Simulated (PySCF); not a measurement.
# C₇H₅FN₂: runs on many settings

Aim: see how C₇H₅FN₂ (`Fc1cccc2cn[nH]c12`) answers to the choice of functional, basis, grid and SCF options.

Programs: PySCF 2.14.0, with density-fitted response routines of our own. Each step states its level of theory. These are calculated values for one molecule, in the gas phase or a continuum, unless marked as measured. Atoms count from 0, in the outputs and in this text.

### Step 1. Starting geometry

15 atoms, charge 0, multiplicity 1; geometry from: GFN2-xTB.

Bonds of the start (Å): F0–C1 1.35, C1–C2 1.37, C2–C3 1.40, C3–C4 1.37, C4–C5 1.40, C5–C6 1.42, C6–N7 1.31, N7–N8 1.34, N8–C9 1.36, C9–C1 1.39, C9–C5 1.42, C2–H10 1.08, C3–H11 1.08, C4–H12 1.08, C6–H13 1.07, N8–H14 1.01.

### Step 2. TDDFT and polarisability: PBE0/def2-SVPD

Job settings and geometry (Å):

```
{"job": {"kind": "uv", "xc": "PBE0", "basis": "def2-SVPD", "nstates": 1, "ntriplets": 5, "tda": false, "scf": {"aux": "def2-qzvpp-jkfit", "conv": 1e-06}}, "charge": 0, "multiplicity": 1}
F     -0.356086     2.793485    -0.071805
C     -0.514102     1.448936    -0.041262
C     -1.766099     0.888180    -0.040699
C     -1.920981    -0.505277    -0.008554
C     -0.840299    -1.352031     0.023051
C      0.439832    -0.790860     0.022021
C      1.773248    -1.279941     0.045995
N      2.633054    -0.295459     0.031678
N      1.938768     0.846580    -0.001816
C      0.602297     0.617371    -0.009584
H     -2.630318     1.532635    -0.066084
H     -2.921875    -0.908790    -0.008499
H     -0.968117    -2.422647     0.047946
H      2.109424    -2.296661     0.072681
H      2.416839     1.732468    -0.016981
```

Level: TDDFT PBE0/def2-SVPD, vertical, gas phase, core orbitals frozen in the response.

Run with:

```bash
$ OMP_NUM_THREADS=1 python probes_run.py task.json out
```

One launch serves the whole session: the jobs run in the order shown.

Standard output:

```text
final grid: 138904 points
cycle   1  E = -478.1661215139  dE =  2.132e+00  |g| = 5.279e-01  |ddm| = 1.336e+01
cycle   2  E = -478.0812923080  dE =  8.483e-02  |g| = 8.039e-01  |ddm| = 3.500e+00
cycle   3  E = -478.2262678967  dE = -1.450e-01  |g| = 1.272e-01  |ddm| = 2.065e+00
cycle   4  E = -478.2299144923  dE = -3.647e-03  |g| = 5.908e-02  |ddm| = 6.210e-01
cycle   5  E = -478.2306707043  dE = -7.562e-04  |g| = 1.691e-02  |ddm| = 1.915e-01
cycle   6  E = -478.2307269948  dE = -5.629e-05  |g| = 6.271e-03  |ddm| = 9.359e-02
cycle   7  E = -478.2307356857  dE = -8.691e-06  |g| = 1.686e-03  |ddm| = 4.736e-02
cycle   8  E = -478.2307363507  dE = -6.650e-07  |g| = 3.284e-04  |ddm| = 8.223e-03
converged SCF energy = -478.2307363507

Static polarisability (au): isotropic 91.409, principal 51.317 101.091 121.820

Singlet excitations
state   eV       nm        f      main configurations
  1   4.8834    253.9   0.07015   H->L 0.83

Triplet excitations (Tamm-Dancoff, eV): 3.4639 4.3468 4.5985 5.0944 5.2955
```

Wall time 1.9 min (1 thread, shared host).

Frontier orbitals and where they lie:

| orbital | eV | atoms |
| --- | --- | --- |
| HOMO−3 | -8.66 | C6 19 %, N8 15 %, C5 13 % |
| HOMO−2 | -8.66 | N7 64 %, C6 12 %, N8 10 % |
| HOMO−1 | -7.43 | C2 18 %, C5 17 %, N7 16 % |
| HOMO | -6.69 | C4 16 %, N8 16 %, C1 14 % |
| LUMO | -1.04 | N7 18 %, C1 14 %, C4 14 % |
| LUMO+1 | 0.01 | C3 23 %, C9 17 %, C2 13 % |
| LUMO+2 | 0.70 | H14 23 %, C1 18 %, F0 17 % |

With each of the 1 states as a Gaussian band of 0.4 eV half-width at 1/e, the curve within the window shown has maxima at 254 nm (ε 2,800) L/(mol cm). Beyond the last state computed it falls off for lack of states. The curve at chosen wavelengths:

nm, ε (L/mol/cm) and a bar:
```
      239       1618 ################
      241       1880 ###################
      243       2129 ######################
      245       2355 ########################
      247       2546 ###########################
      249       2694 ############################
      251       2792 #############################
      253       2837 ##############################
      255       2829 ##############################
      257       2771 #############################
      259       2668 ############################
      261       2528 ##########################
      263       2358 ########################
      265       2166 ######################
      267       1963 ####################
      269       1754 #################
      271       1548 ###############
      273       1349 ############
      275       1162 ##########
      277        990 ########
      279        835 ######
      281        697 #####
      283        576 ###
      285        471 ##
      287        383 #
      289        308
```

Ground-state properties from the same run:

| property | computed |
| --- | --- |
| dipole moment (D) | 1.21 |
| polarisability (Å³) | 13.55 |
| HOMO–LUMO gap (eV) | 5.65 |
| −ε(HOMO) (eV) | 6.69 |

### Step 3. Indirect couplings: PBE/def2-SVP in acetonitrile

Same as in step 2 but for these lines:

```diff
@@ -1,2 +1,2 @@
-{"job": {"kind": "uv", "xc": "PBE0", "basis": "def2-SVPD", "nstates": 1, "ntriplets": 5, "tda": false, "scf": {"aux": "def2-qzvpp-jkfit", "conv": 1e-06}}, "charge": 0, "multiplicity": 1}
+{"job": {"kind": "j", "xc": "PBE", "basis": "def2-SVP", "solvent": "acetonitrile", "grid": 1}, "charge": 0, "multiplicity": 1}
 F     -0.356086     2.793485    -0.071805
```

With the program's defaults for keys left out, this is: PBE/def2-SVP indirect spin-spin coupling, non-relativistic, IEF-PCM acetonitrile.

Standard output:

```text
final grid: 64160 points
cycle   1  E = -478.1032120494  dE =  1.738e+00  |g| = 6.192e-01  |ddm| = 5.327e+00
cycle   2  E = -477.9074746143  dE =  1.957e-01  |g| = 1.086e+00  |ddm| = 2.210e+00
cycle   3  E = -478.1806000741  dE = -2.731e-01  |g| = 2.260e-01  |ddm| = 1.460e+00
cycle   4  E = -478.1937051201  dE = -1.311e-02  |g| = 6.633e-02  |ddm| = 3.373e-01
cycle   5  E = -478.1945121276  dE = -8.070e-04  |g| = 3.315e-02  |ddm| = 9.912e-02
cycle   6  E = -478.1947535486  dE = -2.414e-04  |g| = 8.705e-03  |ddm| = 4.122e-02
cycle   7  E = -478.1947689283  dE = -1.538e-05  |g| = 3.703e-03  |ddm| = 1.300e-02
cycle   8  E = -478.1947722023  dE = -3.274e-06  |g| = 5.616e-04  |ddm| = 4.305e-03
cycle   9  E = -478.1947722656  dE = -6.330e-08  |g| = 1.862e-04  |ddm| = 7.033e-04
cycle  10  E = -478.1947722736  dE = -7.948e-09  |g| = 3.616e-05  |ddm| = 2.031e-04
cycle  11  E = -478.1947722734  dE =  1.462e-10  |g| = 4.248e-05  |ddm| = 8.908e-05
cycle  12  E = -478.1947722739  dE = -5.026e-10  |g| = 2.105e-06  |ddm| = 4.879e-05
converged SCF energy = -478.1947722739

Indirect spin-spin couplings (Hz)
  i      j    bonds     total        FC       PSO       DSO        SD
  0 F    1 C    1   -481.689  -488.885     1.131     1.068     4.997
  0 F    2 C    2     43.976    56.350   -15.962    -0.104     3.692
  0 F    3 C    3      9.934    10.954     0.139    -0.312    -0.847
  0 F    4 C    4      8.847     3.757     0.437    -0.285     4.939
  0 F    5 C    3      6.233     3.834     2.015    -0.265     0.650
  0 F    6 C    4      2.895     3.055    -0.321    -0.282     0.444
  0 F    7 N    4     -0.780    -0.720    -0.291     0.107     0.123
  0 F    8 N    3      3.735     3.181     0.350    -0.036     0.239
  0 F    9 C    2     30.698    41.987   -13.106     0.072     1.745
  0 F   10 H    3     17.561    21.181    -2.939     0.002    -0.683
  0 F   11 H    4      4.275     4.915     0.799    -1.302    -0.137
  0 F   13 H    5      3.389     3.747     0.778    -1.213     0.076
  0 F   14 H    4      1.564     0.993    -0.212     0.686     0.098
  1 C   10 H    2     -6.313    -5.146    -1.037    -0.131         -
  1 C   11 H    3     11.394    11.539     0.245    -0.390         -
  1 C   12 H    4     -2.492    -2.415     0.260    -0.338         -
  1 C   13 H    4      0.326     0.463     0.200    -0.337         -
  1 C   14 H    3      0.630     0.853    -0.174    -0.049         -
  2 C   10 H    1    221.020   219.821     0.161     1.038         -
  2 C   11 H    2      0.795     1.782    -0.742    -0.246         -
  2 C   12 H    3      8.532     8.807     0.187    -0.463         -
  2 C   13 H    5      0.225     0.320     0.196    -0.290         -
  2 C   14 H    4     -0.316    -0.271     0.292    -0.337         -
  3 C   10 H    2     -1.833    -0.827    -0.729    -0.277         -
  3 C   11 H    1    219.765   218.683     0.143     0.939         -
  3 C   12 H    2     -0.456     0.844    -0.961    -0.339         -
  3 C   13 H    4     -0.534    -0.508     0.238    -0.264         -
  4 C   10 H    3      8.132     8.402     0.201    -0.471         -
  4 C   11 H    2     -0.949     0.339    -0.970    -0.319         -
  4 C   12 H    1    219.923   218.884     0.059     0.980         -
  4 C   13 H    3      0.667     0.790    -0.057    -0.066         -
  4 C   14 H    4      0.346     0.537     0.269    -0.461         -
  5 C   10 H    4     -1.109    -0.971     0.212    -0.350         -
  5 C   11 H    3      9.395     9.667     0.132    -0.403         -
  5 C   12 H    2      1.409     2.313    -0.767    -0.137         -
  5 C   13 H    2     11.110    11.840    -0.485    -0.245         -
  5 C   14 H    3      3.720     4.021     0.363    -0.663         -
  6 C   10 H    5      0.234     0.351     0.218    -0.334         -
  6 C   11 H    4      1.014     1.044     0.261    -0.292         -
  6 C   12 H    3      2.989     3.082    -0.134     0.042         -
  6 C   13 H    1    247.376   246.520    -0.238     1.094         -
  6 C   14 H    3      9.113     9.496     0.448    -0.832         -
  7 N   10 H    5      0.254     0.233    -0.118     0.139         -
  7 N   13 H    2    -15.211   -16.284     0.922     0.151         -
  7 N   14 H    2    -10.003   -10.812     0.584     0.225         -
  8 N   10 H    4     -1.035    -1.031    -0.139     0.134         -
  8 N   13 H    3     -9.979   -10.130    -0.109     0.260         -
  8 N   14 H    1   -142.272  -140.645    -1.138    -0.489         -
  9 C   10 H    3      6.156     6.336     0.206    -0.385         -
  9 C   11 H    4     -1.687    -1.546     0.185    -0.326         -
  9 C   12 H    3      7.894     8.075     0.193    -0.374         -
  9 C   13 H    3      3.307     3.630     0.160    -0.482         -
  9 C   14 H    2      8.631     9.517    -0.386    -0.500         -
 10 H   11 H    3      4.882     5.002     0.110    -0.230         -
 10 H   13 H    6     -0.370     0.038     0.838    -1.247         -
 10 H   14 H    5     -0.384     0.009     0.863    -1.257         -
 11 H   12 H    3      4.925     5.173     0.151    -0.398         -
 11 H   13 H    5     -0.222     0.070     0.687    -0.979         -
 11 H   14 H    6     -0.427     0.038     0.951    -1.416         -
 12 H   14 H    5      0.167     0.738     1.162    -1.733         -
```

Wall time 28 s (1 thread, shared host).

The basis is not made for couplings: without tight functions at the nuclei these values are rough.


| pair | bonds | J (Hz) | Fermi contact (Hz) | dihedral (°) |
| --- | --- | --- | --- | --- |
| F0–C1 | 1 | -481.7 | -488.9 | – |
| C6–H13 | 1 | 247.4 | 246.5 | – |
| C2–H10 | 1 | 221.0 | 219.8 | – |
| C4–H12 | 1 | 219.9 | 218.9 | – |
| C3–H11 | 1 | 219.8 | 218.7 | – |
| N8–H14 | 1 | -142.3 | -140.6 | – |
| F0–C2 | 2 | 44.0 | 56.4 | – |
| F0–C9 | 2 | 30.7 | 42.0 | – |
| N7–H13 | 2 | -15.2 | -16.3 | – |
| C5–H13 | 2 | 11.1 | 11.8 | – |
| N7–H14 | 2 | -10.0 | -10.8 | – |
| C9–H14 | 2 | 8.6 | 9.5 | – |
| C1–H10 | 2 | -6.3 | -5.1 | – |
| C3–H10 | 2 | -1.8 | -0.8 | – |
| C5–H12 | 2 | 1.4 | 2.3 | – |
| F0–H10 | 3 | 17.6 | 21.2 | 0 |
| C1–H11 | 3 | 11.4 | 11.5 | 180 |
| N8–H13 | 3 | -10.0 | -10.1 | 180 |
| F0–C3 | 3 | 9.9 | 11.0 | -180 |
| C5–H11 | 3 | 9.4 | 9.7 | -180 |
| C6–H14 | 3 | 9.1 | 9.5 | 180 |
| C2–H12 | 3 | 8.5 | 8.8 | 180 |
| C4–H10 | 3 | 8.1 | 8.4 | 180 |
| C9–H12 | 3 | 7.9 | 8.1 | -180 |
| F0–C4 | 4 | 8.8 | 3.8 | – |
| F0–H11 | 4 | 4.3 | 4.9 | – |
| F0–C6 | 4 | 2.9 | 3.1 | – |
| C1–H12 | 4 | -2.5 | -2.4 | – |
| C9–H11 | 4 | -1.7 | -1.5 | – |
| F0–H14 | 4 | 1.6 | 1.0 | – |
| C5–H10 | 4 | -1.1 | -1.0 | – |
| N8–H10 | 4 | -1.0 | -1.0 | – |
| C6–H11 | 4 | 1.0 | 1.0 | – |

The spin-dipole term was solved for some atoms only; pairs without it lack that part.

The response was solved for the nuclei of F, H alone, so couplings that need other nuclei can be missing.

Quadrupole couplings from the field gradients of the same density:

| atom | isotope | eQq/h (MHz) | η |
| --- | --- | --- | --- |
| N7 | 14N | -4.672 | 0.47 |
| N8 | 14N | -3.822 | 0.40 |

### Step 4. Indirect couplings: LDA/MINI in tetrahydrofuran

Same as in step 3 but for these lines:

```diff
@@ -1,2 +1,2 @@
-{"job": {"kind": "j", "xc": "PBE", "basis": "def2-SVP", "solvent": "acetonitrile", "grid": 1}, "charge": 0, "multiplicity": 1}
+{"job": {"kind": "j", "xc": "LDA", "basis": "MINI", "solvent": "tetrahydrofuran", "scf": {"conv": 1e-08}}, "charge": 0, "multiplicity": 1}
 F     -0.356086     2.793485    -0.071805
```

With the program's defaults for keys left out, this is: LDA/MINI indirect spin-spin coupling, non-relativistic, IEF-PCM tetrahydrofuran.

Standard output:

```text
final grid: 138904 points
cycle   1  E = -471.5100819447  dE =  2.144e+00  |g| = 3.924e-01  |ddm| = 7.082e+00
cycle   2  E = -471.3838974529  dE =  1.262e-01  |g| = 7.209e-01  |ddm| = 1.903e+00
cycle   3  E = -471.5653110692  dE = -1.814e-01  |g| = 7.363e-02  |ddm| = 1.314e+00
cycle   4  E = -471.5668044959  dE = -1.493e-03  |g| = 4.043e-02  |ddm| = 2.108e-01
cycle   5  E = -471.5673400581  dE = -5.356e-04  |g| = 1.412e-02  |ddm| = 8.375e-02
cycle   6  E = -471.5674047915  dE = -6.473e-05  |g| = 2.491e-03  |ddm| = 2.553e-02
cycle   7  E = -471.5674066054  dE = -1.814e-06  |g| = 1.162e-03  |ddm| = 5.441e-03
cycle   8  E = -471.5674070222  dE = -4.168e-07  |g| = 1.449e-04  |ddm| = 1.814e-03
cycle   9  E = -471.5674070285  dE = -6.306e-09  |g| = 4.717e-05  |ddm| = 3.063e-04
converged SCF energy = -471.5674070285

Indirect spin-spin couplings (Hz)
  i      j    bonds     total        FC       PSO       DSO        SD
  0 F    1 C    1   -359.100  -323.369   -34.795     1.338    -2.273
  0 F    2 C    2     -9.789     7.700   -22.772    -0.026     5.309
  0 F    3 C    3     -3.097    -2.932     1.088    -0.276    -0.977
  0 F    4 C    4      9.130     0.655     1.591    -0.259     7.144
  0 F    5 C    3     -0.082    -3.949     3.337    -0.230     0.760
  0 F    6 C    4     -0.358    -0.009    -0.521    -0.263     0.435
  0 F    7 N    4     -1.724    -0.484    -0.982     0.097    -0.354
  0 F    8 N    3      2.321     1.697     0.382    -0.042     0.285
  0 F    9 C    2     -9.024     5.989   -17.105     0.146     1.947
  0 F   10 H    3     -4.874    -0.307    -3.693     0.134    -1.009
  0 F   11 H    4     -0.292     0.133     0.949    -1.187    -0.187
  0 F   12 H    5     -0.250     0.552     1.001    -1.261    -0.542
  0 F   14 H    4      1.012     0.582    -0.367     0.690     0.106
  1 C   10 H    2     -3.628    -2.575    -0.994    -0.059         -
  1 C   11 H    3      3.996     4.346     0.010    -0.359         -
  1 C   12 H    4     -0.869    -0.607     0.055    -0.318         -
  1 C   13 H    4     -0.266     0.038     0.016    -0.320         -
  1 C   14 H    3     -0.001     0.241    -0.215    -0.026         -
  2 C   10 H    1     84.751    83.283     0.247     1.221         -
  2 C   11 H    2     -1.299    -0.115    -0.999    -0.184         -
  2 C   12 H    3      2.868     3.409    -0.110    -0.431         -
  2 C   13 H    5     -0.206     0.067     0.005    -0.279         -
  2 C   14 H    4     -0.333    -0.068     0.055    -0.320         -
  3 C   10 H    2     -2.198    -0.953    -1.029    -0.215         -
  3 C   11 H    1     85.848    84.563     0.164     1.121         -
  3 C   12 H    2     -1.907    -0.362    -1.276    -0.269         -
  3 C   13 H    4     -0.331    -0.133     0.052    -0.250         -
  3 C   14 H    5     -0.295     0.058    -0.013    -0.340         -
  4 C   10 H    3      2.762     3.311    -0.111    -0.439         -
  4 C   11 H    2     -2.063    -0.547    -1.265    -0.251         -
  4 C   12 H    1     87.482    86.132     0.181     1.169         -
  4 C   13 H    3      0.150     0.320    -0.121    -0.048         -
  4 C   14 H    4     -0.408     0.048    -0.016    -0.441         -
  5 C   10 H    4     -0.733    -0.430     0.024    -0.327         -
  5 C   11 H    3      3.827     4.248    -0.052    -0.369         -
  5 C   12 H    2     -1.295    -0.399    -0.824    -0.072         -
  5 C   13 H    2      1.621     2.429    -0.624    -0.184         -
  5 C   14 H    3      0.951     1.620    -0.047    -0.622         -
  6 C   10 H    5     -0.200     0.099     0.021    -0.321         -
  6 C   12 H    3      0.920     1.001    -0.131     0.050         -
  6 C   13 H    1    101.566    99.972     0.310     1.284         -
  6 C   14 H    3      2.545     3.505    -0.181    -0.779         -
  7 N   10 H    5      0.199     0.038     0.029     0.131         -
  7 N   11 H    5      0.158    -0.017     0.051     0.125         -
  7 N   13 H    2     -5.663    -7.121     1.347     0.111         -
  7 N   14 H    2     -2.411    -3.656     1.059     0.186         -
  8 N   10 H    4     -0.156    -0.231    -0.053     0.128         -
  8 N   12 H    4      0.228     0.043     0.045     0.140         -
  8 N   13 H    3     -3.794    -4.151     0.115     0.241         -
  8 N   14 H    1    -48.613   -47.263    -0.749    -0.601         -
  9 C   10 H    3      2.722     3.082    -0.009    -0.351         -
  9 C   11 H    4     -0.781    -0.509     0.033    -0.305         -
  9 C   12 H    3      2.562     2.906     0.001    -0.345         -
  9 C   13 H    3      0.794     1.363    -0.124    -0.445         -
  9 C   14 H    2      0.733     1.962    -0.811    -0.418         -
 10 H   11 H    3      2.570     2.893    -0.215    -0.108         -
 10 H   12 H    4     -1.257     0.137     0.263    -1.657         -
 10 H   13 H    6     -0.942     0.029     0.217    -1.188         -
 10 H   14 H    5     -0.995     0.001     0.201    -1.197         -
 11 H   12 H    3      2.572     3.096    -0.259    -0.265         -
 11 H   13 H    5     -0.737     0.014     0.174    -0.924         -
 11 H   14 H    6     -1.107     0.016     0.231    -1.353         -
 12 H   13 H    4      0.355     0.037    -0.186     0.503         -
 12 H   14 H    5     -1.116     0.278     0.258    -1.652         -
 13 H   14 H    4     -2.162     0.099     0.261    -2.523         -
```

Wall time 8.3 s (1 thread, shared host).

This basis has no tight s functions, so the Fermi-contact terms are rough.

Key values: J(F0,C1) -359.1 Hz, J(C6,H13) 101.6 Hz, J(C4,H12) 87.5 Hz.

(Part 1 of 2 ends here.)
